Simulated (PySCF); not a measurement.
# C₅H₅S₂+: runs on many settings

Which settings matter for C₅H₅S₂+ (`C=Cc1cs[cH+]s1`)?

Programs: PySCF 2.14.0, with density-fitted response routines of our own. Each step states its level of theory. These are calculated values for one molecule, in the gas phase or a continuum, unless marked as measured. Atoms count from 0, in the outputs and in this text.

## (1) Starting geometry

12 atoms, charge 1, multiplicity 1; geometry from: GFN2-xTB.

Bonds of the start (Å): C0–C1 1.33, C1–C2 1.44, C2–C3 1.36, C3–S4 1.71, S4–C5 1.68, C5–S6 1.68, S6–C2 1.75, C0–H7 1.08, C0–H8 1.08, C1–H9 1.08, C3–H10 1.08, C5–H11 1.08.

## (2) Spin-spin couplings: OLYP/6-31G*

The job: settings as JSON, then the geometry in Å.

```
{"job": {"kind": "j", "xc": "OLYP", "basis": "6-31G*"}, "charge": 1, "multiplicity": 1}
C     -2.316795    -0.300572     0.041250
C     -1.315920     0.564803     0.182883
C      0.082925     0.209449     0.122874
C      1.116528     1.085415     0.266616
S      2.709036     0.470578     0.163323
C      2.222943    -1.112212    -0.097209
S      0.579621    -1.441949    -0.149761
H     -2.155706    -1.353261    -0.131655
H     -3.340633     0.024538     0.096122
H     -1.514110     1.613289     0.354610
H      0.989268     2.139778     0.441356
H      2.944041    -1.900542    -0.228177
```

Method: OLYP/6-31G* indirect spin-spin coupling, non-relativistic, gas phase.

Launch:

```sh
OMP_NUM_THREADS=1 python probes_run.py task.json out
```

This one command runs all jobs of the session in turn.

Log:

```text
coarse grid: 11784 points
cycle   1  E = -989.6018554503  dE =  1.339e+00  |g| = 4.144e-01  |ddm| = 3.940e+00
cycle   2  E = -988.6822361240  dE =  9.196e-01  |g| = 1.445e+00  |ddm| = 2.440e+00
cycle   3  E = -989.6034533197  dE = -9.212e-01  |g| = 4.089e-01  |ddm| = 2.309e+00
cycle   4  E = -989.6526588307  dE = -4.921e-02  |g| = 1.078e-01  |ddm| = 5.042e-01
cycle   5  E = -989.6545076748  dE = -1.849e-03  |g| = 8.431e-02  |ddm| = 2.239e-01
cycle   6  E = -989.6562060979  dE = -1.698e-03  |g| = 4.004e-02  |ddm| = 1.272e-01
cycle   7  E = -989.6566569363  dE = -4.508e-04  |g| = 1.004e-02  |ddm| = 5.007e-02
cycle   8  E = -989.6566866528  dE = -2.972e-05  |g| = 2.898e-03  |ddm| = 1.487e-02
cycle   9  E = -989.6566889615  dE = -2.309e-06  |g| = 1.200e-03  |ddm| = 5.275e-03
final grid: 106392 points
cycle  10  E = -989.5515232611  dE =  2.110e-05  |g| = 1.981e-02  |ddm| = 5.138e-02
cycle  11  E = -989.5511836526  dE =  3.396e-04  |g| = 3.945e-02  |ddm| = 6.564e-02
cycle  12  E = -989.5516235478  dE = -4.399e-04  |g| = 6.316e-03  |ddm| = 4.635e-02
cycle  13  E = -989.5516357754  dE = -1.223e-05  |g| = 1.469e-03  |ddm| = 8.846e-03
cycle  14  E = -989.5516364020  dE = -6.266e-07  |g| = 4.994e-04  |ddm| = 2.225e-03
cycle  15  E = -989.5516364684  dE = -6.647e-08  |g| = 2.225e-04  |ddm| = 7.498e-04
cycle  16  E = -989.5516364829  dE = -1.443e-08  |g| = 3.889e-05  |ddm| = 2.538e-04
cycle  17  E = -989.5516364833  dE = -3.831e-10  |g| = 1.302e-05  |ddm| = 5.161e-05
converged SCF energy = -989.5516364833

Indirect spin-spin couplings (Hz)
  i      j    bonds     total        FC       PSO       DSO        SD
  0 C    1 C    1     79.158    86.696    -7.701     0.164         -
  0 C    2 C    2     -2.353    -2.601     0.247     0.001         -
  0 C    3 C    3      6.999     6.618     0.449    -0.069         -
  0 C    4 S    4     -0.375    -0.239    -0.117    -0.020         -
  0 C    5 C    4      1.091     1.194    -0.029    -0.073         -
  0 C    6 S    3      2.972     2.657     0.309     0.006         -
  0 C    7 H    1    162.298   161.837    -0.258     0.719         -
  0 C    8 H    1    174.486   174.229    -0.348     0.605         -
  0 C    9 H    2     -3.706    -2.104    -1.097    -0.505         -
  0 C   10 H    4     -1.380    -1.381     0.265    -0.264         -
  0 C   11 H    5     -0.614    -0.475     0.152    -0.291         -
  1 C    2 C    1     68.346    70.700    -2.660     0.307         -
  1 C    3 C    2      2.649     2.550     0.079     0.020         -
  1 C    4 S    3      0.243     0.370    -0.109    -0.018         -
  1 C    5 C    3      1.358     1.492    -0.058    -0.075         -
  1 C    6 S    2      2.937     3.213    -0.278     0.001         -
  1 C    7 H    2     -2.892    -1.312    -1.149    -0.431         -
  1 C    8 H    2     -1.876    -0.329    -1.084    -0.463         -
  1 C    9 H    1    171.862   170.831     0.059     0.972         -
  1 C   10 H    3      3.458     3.491    -0.123     0.090         -
  1 C   11 H    4      0.507     0.752     0.142    -0.386         -
  2 C    3 C    1     79.070    84.620    -5.872     0.323         -
  2 C    4 S    2     -1.537    -1.077    -0.461     0.002         -
  2 C    5 C    2      3.180     3.570    -0.439     0.049         -
  2 C    6 S    1    -13.956    -8.634    -5.382     0.060         -
  2 C    7 H    3      9.158     9.162    -0.144     0.140         -
  2 C    8 H    3     13.574    13.708     0.240    -0.375         -
  2 C    9 H    2     10.931    11.268    -0.304    -0.033         -
  2 C   10 H    2      6.223     7.201    -0.782    -0.196         -
  2 C   11 H    3      5.747     6.133     0.102    -0.488         -
  3 C    4 S    1    -12.774    -7.205    -5.618     0.049         -
  3 C    5 C    2      1.544     2.005    -0.496     0.035         -
  3 C    6 S    2     -1.060    -0.499    -0.562     0.001         -
  3 C    7 H    4     -1.730    -1.707     0.232    -0.255         -
  3 C    8 H    4     -0.364    -0.355     0.257    -0.266         -
  3 C    9 H    3      3.436     3.432    -0.174     0.179         -
  3 C   10 H    1    194.421   193.750    -0.436     1.107         -
  3 C   11 H    3      4.852     5.258     0.136    -0.542         -
  4 S    5 C    1    -17.654    -9.151    -8.553     0.050         -
  4 S   10 H    2      9.410    10.485    -1.008    -0.068         -
  4 S   11 H    2      6.719     8.278    -1.478    -0.081         -
  5 C    6 S    1    -18.267   -10.174    -8.145     0.052         -
  5 C    7 H    5     -0.570    -0.402     0.095    -0.263         -
  5 C    8 H    5     -0.894    -0.744     0.154    -0.304         -
  5 C    9 H    4     -0.276    -0.038     0.086    -0.324         -
  5 C   10 H    3      7.592     7.981     0.138    -0.527         -
  5 C   11 H    1    204.812   204.305    -0.596     1.103         -
  6 S    9 H    3      3.267     3.421    -0.040    -0.114         -
  6 S   10 H    3      1.567     1.875    -0.170    -0.138         -
  6 S   11 H    2      7.325     8.781    -1.382    -0.074         -
  7 H    8 H    2     -6.515    -5.252     2.029    -3.291         -
  7 H    9 H    3     15.305    16.942     1.471    -3.107         -
  7 H   10 H    5      0.279     0.771     0.715    -1.206         -
  7 H   11 H    6     -0.187     0.383     0.334    -0.904         -
  8 H    9 H    3     11.013    11.568    -0.003    -0.552         -
  8 H   10 H    5      0.484     0.781     0.502    -0.799         -
  8 H   11 H    6     -0.226     0.329     0.561    -1.116         -
  9 H   10 H    4      0.358    -0.306    -0.870     1.534         -
  9 H   11 H    5      0.856     1.594     0.725    -1.463         -
 10 H   11 H    4      1.327     2.516     1.074    -2.263         -
```

Run time: 21 s. Hardware: 1 thread of Intel Xeon Platinum 8488C, shared host.

The basis is not made for couplings: without tight functions at the nuclei these values are rough.

Couplings of 1 Hz or more, nine at most for each number of bonds (isotopes 13C, 1H, 33S):

| pair | bonds | J (Hz) | Fermi contact (Hz) | dihedral (°) |
| --- | --- | --- | --- | --- |
| C5–H11 | 1 | 204.8 | 204.3 | – |
| C3–H10 | 1 | 194.4 | 193.8 | – |
| C0–H8 | 1 | 174.5 | 174.2 | – |
| C1–H9 | 1 | 171.9 | 170.8 | – |
| C0–H7 | 1 | 162.3 | 161.8 | – |
| C0–C1 | 1 | 79.2 | 86.7 | – |
| C2–C3 | 1 | 79.1 | 84.6 | – |
| C1–C2 | 1 | 68.3 | 70.7 | – |
| C5–S6 | 1 | -18.3 | -10.2 | – |
| C2–H9 | 2 | 10.9 | 11.3 | – |
| S4–H10 | 2 | 9.4 | 10.5 | – |
| S6–H11 | 2 | 7.3 | 8.8 | – |
| S4–H11 | 2 | 6.7 | 8.3 | – |
| H7–H8 | 2 | -6.5 | -5.3 | – |
| C2–H10 | 2 | 6.2 | 7.2 | – |
| C0–H9 | 2 | -3.7 | -2.1 | – |
| C2–C5 | 2 | 3.2 | 3.6 | – |
| C1–S6 | 2 | 2.9 | 3.2 | – |
| H7–H9 | 3 | 15.3 | 16.9 | 180 |
| C2–H8 | 3 | 13.6 | 13.7 | 180 |
| H8–H9 | 3 | 11.0 | 11.6 | 0 |
| C2–H7 | 3 | 9.2 | 9.2 | 0 |
| C5–H10 | 3 | 7.6 | 8.0 | 180 |
| C0–C3 | 3 | 7.0 | 6.6 | -180 |
| C2–H11 | 3 | 5.7 | 6.1 | -180 |
| C3–H11 | 3 | 4.9 | 5.3 | 180 |
| C1–H10 | 3 | 3.5 | 3.5 | 0 |
| C3–H7 | 4 | -1.7 | -1.7 | – |
| C0–H10 | 4 | -1.4 | -1.4 | – |
| H10–H11 | 4 | 1.3 | 2.5 | – |
| C0–C5 | 4 | 1.1 | 1.2 | – |

The spin-dipole term was not solved, so all couplings lack that part.

The response was solved for the nuclei of C, H alone, so couplings that need other nuclei can be missing.

Quadrupole couplings from the field gradients of the same density:

| atom | isotope | eQq/h (MHz) | η |
| --- | --- | --- | --- |
| S6 | 33S | -24.8 | 0.39 |
| S4 | 33S | -23.8 | 0.20 |

## (3) Excited states and response: PBE0/def2-SVPD

Settings changed since step 2:

```diff
@@ -1,2 +1,2 @@
-{"job": {"kind": "j", "xc": "OLYP", "basis": "6-31G*"}, "charge": 1, "multiplicity": 1}
+{"job": {"kind": "uv", "xc": "PBE0", "basis": "def2-SVPD", "nstates": 1, "ntriplets": 5, "tda": false, "scf": {"guess": "sap"}, "grid": 4}, "charge": 1, "multiplicity": 1}
 C     -2.316795    -0.300572     0.041250
```

Level: TDDFT PBE0/def2-SVPD, vertical, gas phase, core orbitals frozen in the response.

Log:

```text
final grid: 278960 points
cycle   1  E = -960.7622091450  dE =  2.408e+01  |g| = 6.355e+00  |ddm| = 3.482e+01
cycle   2  E = -909.5965326944  dE =  5.117e+01  |g| = 1.158e+01  |ddm| = 2.300e+02
cycle   3  E = -978.0495460497  dE = -6.845e+01  |g| = 5.282e+00  |ddm| = 2.280e+02
cycle   4  E = -985.2743545535  dE = -7.225e+00  |g| = 2.823e+00  |ddm| = 3.918e+01
cycle   5  E = -987.2166109187  dE = -1.942e+00  |g| = 2.169e+00  |ddm| = 1.006e+01
cycle   6  E = -988.6397440008  dE = -1.423e+00  |g| = 5.833e-01  |ddm| = 7.112e+00
cycle   7  E = -988.6772504672  dE = -3.751e-02  |g| = 5.043e-01  |ddm| = 1.848e+00
cycle   8  E = -988.7367858069  dE = -5.954e-02  |g| = 1.219e-01  |ddm| = 7.724e-01
cycle   9  E = -988.7401293694  dE = -3.344e-03  |g| = 8.473e-02  |ddm| = 4.290e-01
cycle  10  E = -988.7422694384  dE = -2.140e-03  |g| = 2.809e-02  |ddm| = 2.527e-01
cycle  11  E = -988.7424612544  dE = -1.918e-04  |g| = 9.734e-03  |ddm| = 6.787e-02
cycle  12  E = -988.7424852818  dE = -2.403e-05  |g| = 2.160e-03  |ddm| = 2.142e-02
cycle  13  E = -988.7424863469  dE = -1.065e-06  |g| = 9.153e-04  |ddm| = 6.231e-03
cycle  14  E = -988.7424865682  dE = -2.213e-07  |g| = 3.677e-04  |ddm| = 2.502e-03
cycle  15  E = -988.7424866042  dE = -3.604e-08  |g| = 9.873e-05  |ddm| = 7.891e-04
cycle  16  E = -988.7424866071  dE = -2.897e-09  |g| = 4.653e-05  |ddm| = 4.614e-04
cycle  17  E = -988.7424866077  dE = -5.448e-10  |g| = 1.363e-05  |ddm| = 1.086e-04
converged SCF energy = -988.7424866077

Static polarisability (au): isotropic 89.083, principal 50.977 86.516 129.756

Singlet excitations
state   eV       nm        f      main configurations
  1   3.3698    367.9   0.04043   H->L 0.99

Triplet excitations (Tamm-Dancoff, eV): 2.4889 3.3002 3.8882 4.7610 5.0150
```

It took 78 s on 1 thread of Intel Xeon Platinum 8488C, shared host; peak memory 0.74 GiB.

The orbitals next to the gap, with their largest atomic shares:

| orbital | eV | atoms |
| --- | --- | --- |
| HOMO−3 | -14.77 | C0 22 %, C1 16 %, S6 15 % |
| HOMO−2 | -14.46 | S4 25 %, C2 21 %, C1 17 % |
| HOMO−1 | -13.86 | S6 37 %, C3 17 %, C5 15 % |
| HOMO | -11.89 | C0 28 %, C1 25 %, C3 14 % |
| LUMO | -7.71 | C5 34 %, S6 26 %, S4 23 % |
| LUMO+1 | -6.12 | C3 27 %, C2 20 %, C0 19 % |
| LUMO+2 | -5.41 | S4 32 %, S6 32 %, C5 13 % |

With each of the 1 states as a Gaussian band of 0.4 eV half-width at 1/e, the curve within the window shown has maxima at 368 nm (ε 1,600) L/(mol cm). Beyond the last state computed it falls off for lack of states. The curve at chosen wavelengths:

nm, ε (L/mol/cm) and a bar:
```
      338        933 ################
      342       1083 ###################
      347       1260 ######################
      351       1384 #########################
      355       1487 ###########################
      360       1580 #############################
      364       1622 ##############################
      369       1636 ##############################
      373       1617 ##############################
      377       1573 #############################
      382       1490 ###########################
      386       1405 #########################
      390       1308 #######################
      395       1177 #####################
      399       1069 ##################
      403        960 ################
      408        829 #############
      412        730 ###########
      416        638 #########
      421        533 #######
      425        458 ######
      430        375 ####
      434        318 ###
      438        268 ##
      443        215 #
      447        179
```

Further results of this job:

| property | computed |
| --- | --- |
| polarisability (Å³) | 13.20 |
| HOMO–LUMO gap (eV) | 4.18 |
| −ε(HOMO) (eV) | 11.89 |

## (4) Nuclear shieldings: LDA/pcSseg-0

Settings changed since step 3:

```diff
@@ -1,2 +1,2 @@
-{"job": {"kind": "uv", "xc": "PBE0", "basis": "def2-SVPD", "nstates": 1, "ntriplets": 5, "tda": false, "scf": {"guess": "sap"}, "grid": 4}, "charge": 1, "multiplicity": 1}
+{"job": {"kind": "nmr", "xc": "LDA", "basis": "pcSseg-0", "pop": true}, "charge": 1, "multiplicity": 1}
 C     -2.316795    -0.300572     0.041250
```

Level: GIAO LDA/pcSseg-0 NMR shielding, non-relativistic, gas phase.

Log:

```text
coarse grid: 11784 points
cycle   1  E = -983.7124880107  dE =  1.293e+00  |g| = 4.144e-01  |ddm| = 4.288e+00
cycle   2  E = -982.6234801255  dE =  1.089e+00  |g| = 1.547e+00  |ddm| = 2.889e+00
cycle   3  E = -983.7328502902  dE = -1.109e+00  |g| = 3.344e-01  |ddm| = 2.657e+00
cycle   4  E = -983.7600497545  dE = -2.720e-02  |g| = 1.602e-01  |ddm| = 5.481e-01
cycle   5  E = -983.7669034909  dE = -6.854e-03  |g| = 7.392e-02  |ddm| = 3.048e-01
cycle   6  E = -983.7680135470  dE = -1.110e-03  |g| = 4.254e-02  |ddm| = 1.291e-01
cycle   7  E = -983.7685263372  dE = -5.128e-04  |g| = 5.989e-03  |ddm| = 6.554e-02
cycle   8  E = -983.7685359480  dE = -9.611e-06  |g| = 2.797e-03  |ddm| = 1.395e-02
final grid: 106392 points
cycle   9  E = -983.7884606096  dE = -1.273e-05  |g| = 7.346e-03  |ddm| = 3.002e-02
cycle  10  E = -983.7883842635  dE =  7.635e-05  |g| = 1.681e-02  |ddm| = 3.980e-02
cycle  11  E = -983.7884764344  dE = -9.217e-05  |g| = 2.018e-03  |ddm| = 3.012e-02
cycle  12  E = -983.7884775348  dE = -1.100e-06  |g| = 6.657e-04  |ddm| = 3.345e-03
cycle  13  E = -983.7884776579  dE = -1.231e-07  |g| = 1.666e-04  |ddm| = 9.953e-04
cycle  14  E = -983.7884776599  dE = -2.037e-09  |g| = 1.464e-04  |ddm| = 3.472e-04
cycle  15  E = -983.7884776660  dE = -6.091e-09  |g| = 2.403e-05  |ddm| = 1.832e-04
cycle  16  E = -983.7884776662  dE = -1.703e-10  |g| = 7.077e-06  |ddm| = 4.356e-05
converged SCF energy = -983.7884776662

GIAO shielding tensors (ppm)
atom      isotropic    diamagn.    paramagn.     s11        s22        s33       span
  0 C       35.054     255.474    -220.420    -75.136     14.128    166.171    241.307
  1 C       54.873     254.968    -200.095    -52.276     53.036    163.860    216.136
  2 C       13.322     271.501    -258.179    -43.595     -6.398     89.959    133.554
  3 C       40.989     262.011    -221.021    -32.266     23.796    131.438    163.704
  4 S       69.503    1051.797    -982.294   -196.505     59.921    345.093    541.597
  5 C       -3.371     276.982    -280.352   -123.979    -29.068    142.934    266.913
  6 S      101.830    1053.327    -951.497   -146.179     74.352    377.317    523.496
  7 H       25.006      29.542      -4.537     21.762     23.464     29.790      8.028
  8 H       25.282      26.262      -0.980     23.526     24.639     27.681      4.155
  9 H       24.920      28.110      -3.190     21.597     25.405     27.758      6.161
 10 H       24.341      29.266      -4.925     20.475     25.298     27.249      6.774
 11 H       23.049      29.667      -6.618     20.158     24.296     24.694      4.536
```

Wall time 12 s (1 thread of Intel Xeon Platinum 8488C, shared host).

The references, computed at this level on geometries of the same kind, shield at (ppm): 1H TMS 32.71, 13C TMS 192.6. Their shielding less the atom's gives the shift. The references are single molecules in the gas phase.

| atoms | environment | σ (ppm) | δ (ppm) |
| --- | --- | --- | --- |
| C5 | aromatic CH between two ring heteroatoms | -3.4 | 196.0 |
| C2 | substituted aromatic carbon next to the ring sulfur | 13.3 | 179.3 |
| C0 | terminal =CH2 carbon | 35.1 | 157.6 |
| C3 | aromatic CH next to the ring sulfur | 41.0 | 151.6 |
| C1 | alkene CH | 54.9 | 137.8 |
| H11 | hydrogen on an aromatic CH between two ring heteroatoms | 23.05 | 9.66 |
| H10 | hydrogen on an aromatic CH next to the ring sulfur | 24.34 | 8.37 |
| H9 | hydrogen on an alkene CH | 24.92 | 7.79 |
| H7 | hydrogen on a terminal =CH2 carbon | 25.01 | 7.70 |
| H8 | hydrogen on a terminal =CH2 carbon | 25.28 | 7.43 |
| S4 | aromatic ring sulfur | 70 | – |
| S6 | aromatic ring sulfur | 102 | – |

Charges from the same density, by scheme (e):

| atoms | Mulliken | IAO | Hirshfeld | ESP fit |
| --- | --- | --- | --- | --- |
| C0 | -0.39 | -0.24 | -0.02 | -0.15 |
| C1 | -0.12 | -0.15 | -0.03 | -0.33 |
| C2 | -0.42 | -0.09 | 0.01 | 0.21 |
| C3 | -0.45 | -0.28 | -0.05 | -0.21 |
| S4 | 0.78 | 0.58 | 0.35 | 0.29 |
| C5 | -0.79 | -0.41 | -0.03 | -0.17 |
| S6 | 0.79 | 0.53 | 0.33 | 0.24 |

Mayer bond orders: C0–C1 1.88, C1–C2 1.10, C2–C3 1.55, C3–S4 1.21, S4–C5 1.29, C5–S6 1.29, S6–C2 1.12.

Ring of atoms C2, C3, S4, C5, S6: NICS(0) -11.9, NICS(1) -11.4, NICS(1)zz -21.9 ppm (means of both faces).

(Continued in part 2 of 2.)
